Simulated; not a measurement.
**CH4ClGeO (SMILES [CH3][Ge]([OH])[Cl]) at UHF/STO-3G**

Aim: the energy change on altering one bond length of CH4ClGeO at UHF/STO-3G, from 2 runs. 

Program for the calculation: unnamed code.

92 further runs of the same task are left out: 92 set aside as unsound or not needed. Runs told in other sessions of the task aren't counted.

### 1 The molecule

CH4ClGeO: 8 atoms, total charge 0, spin state doublet. As SMILES, `[CH3][Ge]([OH])[Cl]`. The shape is that of a PBE0-D4/def2-TZVP optimisation. This is one conformer, not always the lowest.

Bond lengths: C1–Ge2 1.958 Å, Ge2–O3 1.780 Å, Ge2–Cl4 2.184 Å, C1–H5 1.090 Å, C1–H6 1.092 Å, C1–H7 1.089 Å, O3–H8 0.961 Å. Angles: C1–Ge2–O3 104.8°, C1–Ge2–Cl4 109.0°, O3–Ge2–Cl4 106.9°, Ge2–C1–H5 109.2°, Ge2–C1–H6 107.2°, Ge2–C1–H7 109.9°, Ge2–O3–H8 113.2°, H5–C1–H6 110.0°, H5–C1–H7 110.2°, H6–C1–H7 110.2°.

### 2 A single-point energy at UHF/STO-3G

in.yaml

```yaml
crystal:
  periodic: [false, false, false]
  atoms:
    - {symbol: C, position_ang: [0.070000, 1.235100, -0.045900]}
    - {symbol: Ge, position_ang: [-0.661500, -0.553500, 0.272700]}
    - {symbol: O, position_ang: [0.714600, -1.504600, 0.880000]}
    - {symbol: Cl, position_ang: [-1.247100, -1.432100, -1.639400]}
    - {symbol: H, position_ang: [0.419500, 1.652400, 0.898100]}
    - {symbol: H, position_ang: [0.906900, 1.122600, -0.737600]}
    - {symbol: H, position_ang: [-0.694800, 1.876200, -0.480900]}
    - {symbol: H, position_ang: [0.584600, -2.453200, 0.797100]}
basis:
  gaussian:
    orbitals: STO-3G
magnetization:
  spin_polarized: true
  initial_magnetization: 1
hamiltonian:
  xc: hf
accuracy: high
output:
  orbitals: {seedname: orbitals}
```

Launch:

```bash
dft run in.yaml --threads 1 --pin off --max-ram 2610MiB --events-out events.jsonl --progress --plain --runs-dir runs
```

The program printed:

```text
Warning: RAYON_NUM_THREADS=1 ignored (pool sized by the plan → 1); use --threads N
Functional definition: HF
  name "HF"
  exchange = exact_x
  correlation = 0
741 factors; integrals over basis functions are off by at most 5.6e-9 eV
mean field evaluation 1: about -71290.4293 eV, gradient 1.5e1 eV
mean field evaluation 2: about -71290.5480 eV, gradient 1.5e1 eV
mean field evaluation 4: about -71292.7401 eV, gradient 1.6e0 eV
mean field evaluation 8: about -71292.8009 eV, gradient 4.5e-4 eV
mean field -71292.79890659 eV, -2619.9620358225 hartree, gradient 1.7e-8 eV, S^2 0.755469; 0 other end points of the search recorded, 0 dependent functions left out
reference -71292.79890659 eV, -2619.9620358225 hartree; 34, 33 occupied and 7, 8 virtual orbitals, 741 factors
Total energy: -71292.79890659 eV, -2619.9620358225 hartree
```

It took 0.9 s on 1 thread of Arm Neoverse V1, shared host; peak memory 0.11 GiB.

### 3 The distorted shape at the same level

run.yaml

```yaml
crystal:
  periodic: [false, false, false]
  atoms:
    - {symbol: C, position_ang: [-0.342823, 1.520425, -0.228087]}
    - {symbol: Ge, position_ang: [-1.074323, -0.268175, 0.090513]}
    - {symbol: O, position_ang: [0.714600, -1.504600, 0.880000]}
    - {symbol: Cl, position_ang: [-1.659923, -1.146775, -1.821587]}
    - {symbol: H, position_ang: [0.006677, 1.937725, 0.715913]}
    - {symbol: H, position_ang: [0.494077, 1.407925, -0.919787]}
    - {symbol: H, position_ang: [-1.107623, 2.161525, -0.663087]}
    - {symbol: H, position_ang: [0.584600, -2.453200, 0.797100]}
basis:
  gaussian:
    orbitals: STO-3G
magnetization:
  spin_polarized: true
  initial_magnetization: 1
hamiltonian:
  xc: hf
accuracy: high
output: {orbitals: {seedname: orbitals}}
```

Launch:

```bash
dft run run.yaml --threads 1 --pin off --max-ram 2610MiB --events-out events.jsonl --progress --plain --runs-dir runs
```

The program printed:

```text
Warning: RAYON_NUM_THREADS=1 ignored (pool sized by the plan → 1); use --threads N
[... 4 set-up lines as earlier in the session ...]
717 factors; integrals over basis functions are off by at most 5.5e-9 eV
mean field evaluation 1: about -71284.6183 eV, gradient 2.1e1 eV
mean field evaluation 2: about -71284.7302 eV, gradient 2.1e1 eV
mean field evaluation 4: about -71289.9440 eV, gradient 3.2e0 eV
mean field evaluation 8: about -71290.9221 eV, gradient 5.8e-1 eV
mean field evaluation 16: about -71290.9361 eV, gradient 3.0e-8 eV
mean field evaluation 32: about -71290.3301 eV, gradient 7.2e-1 eV
mean field evaluation 64: about -71286.9213 eV, gradient 6.1e0 eV
mean field evaluation 96: about -71290.5770 eV, gradient 2.9e-1 eV
mean field evaluation 128: about -71284.6192 eV, gradient 2.1e1 eV
mean field -71290.93607383 eV, -2619.8935779812 hartree, gradient 3.0e-8 eV, S^2 0.995834; 4 other end points of the search recorded, 0 dependent functions left out
reference -71290.93607383 eV, -2619.8935779812 hartree; 34, 33 occupied and 7, 8 virtual orbitals, 717 factors
Total energy: -71290.93607383 eV, -2619.8935779812 hartree
```

Wall time 2.4 s (1 thread of Arm Neoverse V1, shared host); peak memory 0.12 GiB.

### 4 Summary of results

At UHF/STO-3G:

| quantity | value |
| --- | --- |
| first shape: total energy | -2619.96204 Eh |
| first shape: HOMO energy (highest over α and β) | -6.92 eV |
| first shape: LUMO energy (lowest over α and β) | 3.78 eV |
| first shape: ⟨S²⟩ | 0.755 |
| distorted shape: total energy | -2619.89358 Eh |
| distorted shape: HOMO energy (highest over α and β) | -6.65 eV |
| distorted shape: LUMO energy (lowest over α and β) | 4.21 eV |
| distorted shape: ⟨S²⟩ | 0.996 |
| energy change with the Ge2–O3 bond stretched from 1.780 to 2.313 Å | 1.863 eV |

What this shows: With the Ge2–O3 bond stretched from 1.780 to 2.313 Å the energy rises by 1.86 eV (180 kJ/mol). The first shape isn't relaxed at this level, so the change isn't measured from a minimum. The minimal basis adds a large error of its own. ⟨S²⟩ (distorted shape) is 1.00 where a pure doublet has 0.75: the reference is spin-contaminated.
